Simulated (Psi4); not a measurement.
# One shape, several levels: CH2NOSn (SMILES O=C=[N][SnH2])

We compute a comparison of 4 runs (U-wB97X/def2-SVP, UB3LYP/def2-SVP, UM06-L/def2-SVP, UPBE0/def2-SVP) of CH2NOSn. 

Program for the calculation: Psi4 1.11.

## Step 1: Starting point

The species is CH2NOSn (6 atoms), meant as a doublet with charge 0. SMILES: `O=C=[N][SnH2]`. The Sn4–H5 distance was set to 2.236 Å, away from the relaxed value.

Bond lengths: O1–C2 1.169 Å, C2–N3 1.200 Å, N3–Sn4 2.028 Å, Sn4–H6 1.722 Å. Angles: O1–C2–N3 177.0°, C2–N3–Sn4 143.1°, N3–Sn4–H6 104.0°.

## Step 2: Energy and forces at U-wB97X/def2-SVP (core potential) (run 1)

Input file ch2nosn.inp:

```
memory 2200 MB

molecule system {
  0 2
  O      1.392116    -2.361628     1.652683
  C      0.891216    -1.433128     1.149983
  N      0.430416    -0.449128     0.640983
  Sn    -1.246684     0.294572    -0.224317
  H     -0.474600     1.299100    -2.067100
  H     -1.841284     1.427172     0.927883
  symmetry c1
}

set basis def2-SVP
set reference uks
set puream true
set e_convergence 1e-09
set d_convergence 1e-08
set scf_type pk
set dft_radial_points 99
set dft_spherical_points 590
set maxiter 100

e, wfn = gradient('wb97x', return_wfn=True)
```

The run is started by

```bash
$ psi4 -i ch2nosn.inp -o ch2nosn.out -n 1
```

ch2nosn.out:

```text
[...]
    !!!  WARNING: ECP capability is in beta. Please check occupations closely.  !!!
[...]
  Running in c1 symmetry.
[...]
  Nuclear repulsion =  155.524930531524546
[...]
  Multiplicity = 2
[...]
  Nalpha       = 23
  Nbeta        = 22
[...]
    Number of basis functions: 78
[...]
   @UKS iter   1:  -383.19757715750029   -1.94535e+00   8.44245e-03 ADIIS/DIIS
[...]
   @UKS iter  16:  -383.38227278099168   -4.83169e-12   9.73676e-09 DIIS
[...]
   @S^2 Observed:                7.723867893E-01
[...]
    Orbital Energies [Eh]
    ---------------------
    Alpha Occupied:
       1A    -19.240530     2A    -14.415914     3A    -10.404406
       4A     -5.243605     5A     -3.594525     6A     -3.592010
       7A     -3.588056     8A     -1.213790     9A     -1.184123
      10A     -1.177894    11A     -1.176052    12A     -1.173815
      13A     -1.172467    14A     -1.039265    15A     -0.686625
      16A     -0.606316    17A     -0.574939    18A     -0.572977
      19A     -0.526041    20A     -0.436539    21A     -0.418059
      22A     -0.388605    23A     -0.323469
    Alpha Virtual:
      24A      0.022696    25A      0.059248    26A      0.101408
[...]
  @UKS Final Energy:  -383.38227278099168
   => Energetics <=
    Nuclear Repulsion Energy =            155.5249305315245465
    One-Electron Energy =                -914.6761670068142394
    Two-Electron Energy =                 403.4414617998278914
    DFT Exchange-Correlation Energy =     -27.6724981055298969
    Empirical Dispersion Energy =           0.0000000000000000
    VV10 Nonlocal Energy =                  0.0000000000000000
    Total Energy =                       -383.3822727809916842
[...]
 Multipole Moments:
 ------------------------------------------------------------------------------------
     Multipole            Electronic (a.u.)      Nuclear  (a.u.)        Total (a.u.)
 ------------------------------------------------------------------------------------
 L = 1.  Multiply by 2.5417464519 to convert [e a0] to [Debye]
 Dipole X            :        -40.2837748           39.1709152           -1.1128596
 Dipole Y            :         28.8573510          -28.4621978            0.3951532
 Dipole Z            :        -24.2776422           24.0436962           -0.2339460
 Magnitude           :                                                    1.2038826
[...]
  -Total Gradient:
     Atom            X                  Y                   Z
    ------   -----------------  -----------------  -----------------
       1       -0.000339099478     0.002295657016    -0.001012051928
       2       -0.008080579957     0.007256104872    -0.004637739800
       3        0.003277376830    -0.006284757156     0.000745584282
       4       -0.011969116318    -0.019826381411     0.045635289111
       5        0.016105109261     0.019806716867    -0.038028730492
       6       -0.000212582261    -0.003438481665    -0.003137868031
[...]
```

Wall time 25 s (1 thread of Intel Xeon Platinum 8488C (Sapphire Rapids), shared host); peak memory 0.89 GiB.

## Step 3: The energy at UB3LYP/def2-SVP (core potential) (run 2)

Input file job.in:

```
memory 2200 MB

molecule mol {
  0 2
  O      2.63071797    -4.46283013     3.12311824
  C      1.68415416    -2.70821942     2.17315292
  N      0.81336836    -0.84872891     1.21128232
  Sn    -2.35589132     0.55666040    -0.42389770
  H     -0.89686402     2.45494321    -3.90625287
  H     -3.47952248     2.69696421     1.75344475
  units bohr
  symmetry c1
}

set basis def2-SVP
set reference uks
set puream true
set e_convergence 1e-09
set d_convergence 1e-08
set scf_type pk
set dft_radial_points 99
set dft_spherical_points 590
set maxiter 100

e_tot, wfn = energy('b3lyp', return_wfn=True)
oeprop(wfn, 'DIPOLE', 'WIBERG_LOWDIN_INDICES', 'QUADRUPOLE', title='B3LYP')
print_variables()
```

The run is started by

```bash
$ psi4 -i job.in -o job.out -n 1
```

job.out:

```text
[...]
    !!!  WARNING: ECP capability is in beta. Please check occupations closely.  !!!
[...]
  Running in c1 symmetry.
[...]
  Nuclear repulsion =  155.524930615842095
[...]
  Multiplicity = 2
[...]
  Nalpha       = 23
  Nbeta        = 22
[...]
    Number of basis functions: 78
[...]
   @UKS iter   1:  -383.18568251957754   -1.33861e+00   1.02747e-02 DIIS/ADIIS
[...]
   @UKS iter  17:  -383.47062619234873   -3.80851e-12   9.03548e-09 DIIS
[...]
   @S^2 Observed:                7.643157689E-01
[...]
    Orbital Energies [Eh]
    ---------------------
    Alpha Occupied:
       1A    -19.175021     2A    -14.341314     3A    -10.317005
       4A     -5.134933     5A     -3.478220     6A     -3.475444
       7A     -3.471936     8A     -1.089436     9A     -1.064235
      10A     -1.058761    11A     -1.056648    12A     -1.054791
      13A     -1.053179    14A     -0.915637    15A     -0.569632
      16A     -0.495554    17A     -0.460831    18A     -0.458522
      19A     -0.422154    20A     -0.337381    21A     -0.320030
      22A     -0.293527    23A     -0.239956
    Alpha Virtual:
      24A     -0.059342    25A     -0.022481    26A      0.018006
[...]
  @UKS Final Energy:  -383.47062619234873
   => Energetics <=
    Nuclear Repulsion Energy =            155.5249306158420950
    One-Electron Energy =                -914.8676134616358695
    Two-Electron Energy =                 408.0285910503583295
    DFT Exchange-Correlation Energy =     -32.1565343969133011
    Empirical Dispersion Energy =           0.0000000000000000
    VV10 Nonlocal Energy =                  0.0000000000000000
    Total Energy =                       -383.4706261923487318
[...]
 Multipole Moments:
 ------------------------------------------------------------------------------------
     Multipole            Electronic (a.u.)      Nuclear  (a.u.)        Total (a.u.)
 ------------------------------------------------------------------------------------
 L = 1.  Multiply by 2.5417464519 to convert [e a0] to [Debye]
 Dipole X            :        -40.2162916           39.1709151           -1.0453765
 Dipole Y            :         28.8217415          -28.4621977            0.3595438
 Dipole Z            :        -24.2723378           24.0436963           -0.2286416
 Magnitude           :                                                    1.1288759
 L = 2.  Multiply by 1.3450342976 to convert [e a0^2] to [Debye ang]
 Quadrupole XX       :       -270.6154855          237.7973076          -32.8181779
 Quadrupole XY       :        211.2625889         -208.7582277            2.5043612
[...]
```

Run time: 18 s. Hardware: 1 thread of Intel Xeon Platinum 8488C (Sapphire Rapids), shared host; peak memory 0.86 GiB.

Run 3 isn't shown in full; the table further down has it.

## Step 4: The energy at UPBE0/def2-SVP (core potential) (run 4)

Input file calc.dat:

```
memory 2.2 GB

molecule molecule1 {
  0 2
  O      1.392116    -2.361628     1.652683
  C      0.891216    -1.433128     1.149983
  N      0.430416    -0.449128     0.640983
  Sn    -1.246684     0.294572    -0.224317
  H     -0.474600     1.299100    -2.067100
  H     -1.841284     1.427172     0.927883
  units angstrom
  symmetry c1
}

set basis def2-SVP
set reference uks
set puream true
set e_convergence 1e-09
set d_convergence 1e-08
set scf_type pk
set dft_radial_points 99
set dft_spherical_points 590
set maxiter 100

e_tot, wfn = energy('pbe0', return_wfn=True)
oeprop(wfn, 'QUADRUPOLE', 'MAYER_INDICES', 'WIBERG_LOWDIN_INDICES', title='PBE0')
print_variables()
```

The run is started by

```bash
$ psi4 -n 1 calc.dat calc.out
```

calc.out:

```text
[...]
    !!!  WARNING: ECP capability is in beta. Please check occupations closely.  !!!
[...]
  Running in c1 symmetry.
[...]
  Nuclear repulsion =  155.524930531524546
[...]
  Multiplicity = 2
[...]
  Nalpha       = 23
  Nbeta        = 22
[...]
    Number of basis functions: 78
[...]
   @UKS iter   1:  -382.97555084718124   -1.43056e+00   9.36495e-03 DIIS/ADIIS
[...]
   @UKS iter  17:  -383.21285491646557   -8.46967e-12   9.57527e-09 DIIS
[...]
   @S^2 Observed:                7.652030856E-01
[...]
    Orbital Energies [Eh]
    ---------------------
    Alpha Occupied:
       1A    -19.249359     2A    -14.406402     3A    -10.361832
       4A     -5.182972     5A     -3.518185     6A     -3.515348
       7A     -3.511703     8A     -1.116675     9A     -1.086396
      10A     -1.080516    11A     -1.078154    12A     -1.076307
      13A     -1.074742    14A     -0.938825    15A     -0.584664
      16A     -0.511578    17A     -0.475225    18A     -0.473000
      19A     -0.433969    20A     -0.347436    21A     -0.331111
      22A     -0.303511    23A     -0.249033
    Alpha Virtual:
      24A     -0.052640    25A     -0.016913    26A      0.024431
[...]
  @UKS Final Energy:  -383.21285491646557
   => Energetics <=
    Nuclear Repulsion Energy =            155.5249305315245465
    One-Electron Energy =                -914.8168042223676366
    Two-Electron Energy =                 406.0831534465346522
    DFT Exchange-Correlation Energy =     -30.0041346721571180
    Empirical Dispersion Energy =           0.0000000000000000
    VV10 Nonlocal Energy =                  0.0000000000000000
    Total Energy =                       -383.2128549164655738
[...]
 Multipole Moments:
 ------------------------------------------------------------------------------------
     Multipole            Electronic (a.u.)      Nuclear  (a.u.)        Total (a.u.)
 ------------------------------------------------------------------------------------
 L = 1.  Multiply by 2.5417464519 to convert [e a0] to [Debye]
 Dipole X            :        -40.2579018           39.1709152           -1.0869866
 Dipole Y            :         28.8528472          -28.4621978            0.3906494
 Dipole Z            :        -24.2895190           24.0436962           -0.2458228
 Magnitude           :                                                    1.1809216
 L = 2.  Multiply by 1.3450342976 to convert [e a0^2] to [Debye ang]
 Quadrupole XX       :       -270.6874809          237.7973083          -32.8901726
 Quadrupole XY       :        211.2295000         -208.7582284            2.4712716
[...]
```

Wall time 18 s (1 thread of Intel Xeon Platinum 8488C (Sapphire Rapids), shared host); peak memory 0.86 GiB.

## Step 5: Overview of the runs

```csv
run,level,task,energy (Eh),dipole moment (D),HOMO energy (eV),LUMO energy (eV),wall time
1,U-wB97X/def2-SVP (core potential),gradient,-383.382273,3.06,-8.80,-2.53,25 s
2,UB3LYP/def2-SVP (core potential),energy,-383.470626,2.87,-6.53,-4.32,18 s
3,UM06-L/def2-SVP (core potential),gradient,-383.543422,2.91,-5.72,-4.85,38 s
4,UPBE0/def2-SVP (core potential),energy,-383.212855,3.00,-6.78,-4.01,18 s
```

## Step 6: Results

```
                                 quantity          value
                      run 4: total energy  -383.21285 Eh
                     run 4: dipole moment         3.00 D
run 4: HOMO energy (highest over α and β)       -6.78 eV
 run 4: LUMO energy (lowest over α and β)       -4.01 eV
                              run 4: ⟨S²⟩          0.765
```

The dipole moment (its size) runs from 2.87 D (UB3LYP/def2-SVP) to 3.06 D (U-wB97X/def2-SVP). Totals of different functionals can't be ranked against each other. All runs together took 98 s, the longest 38 s.
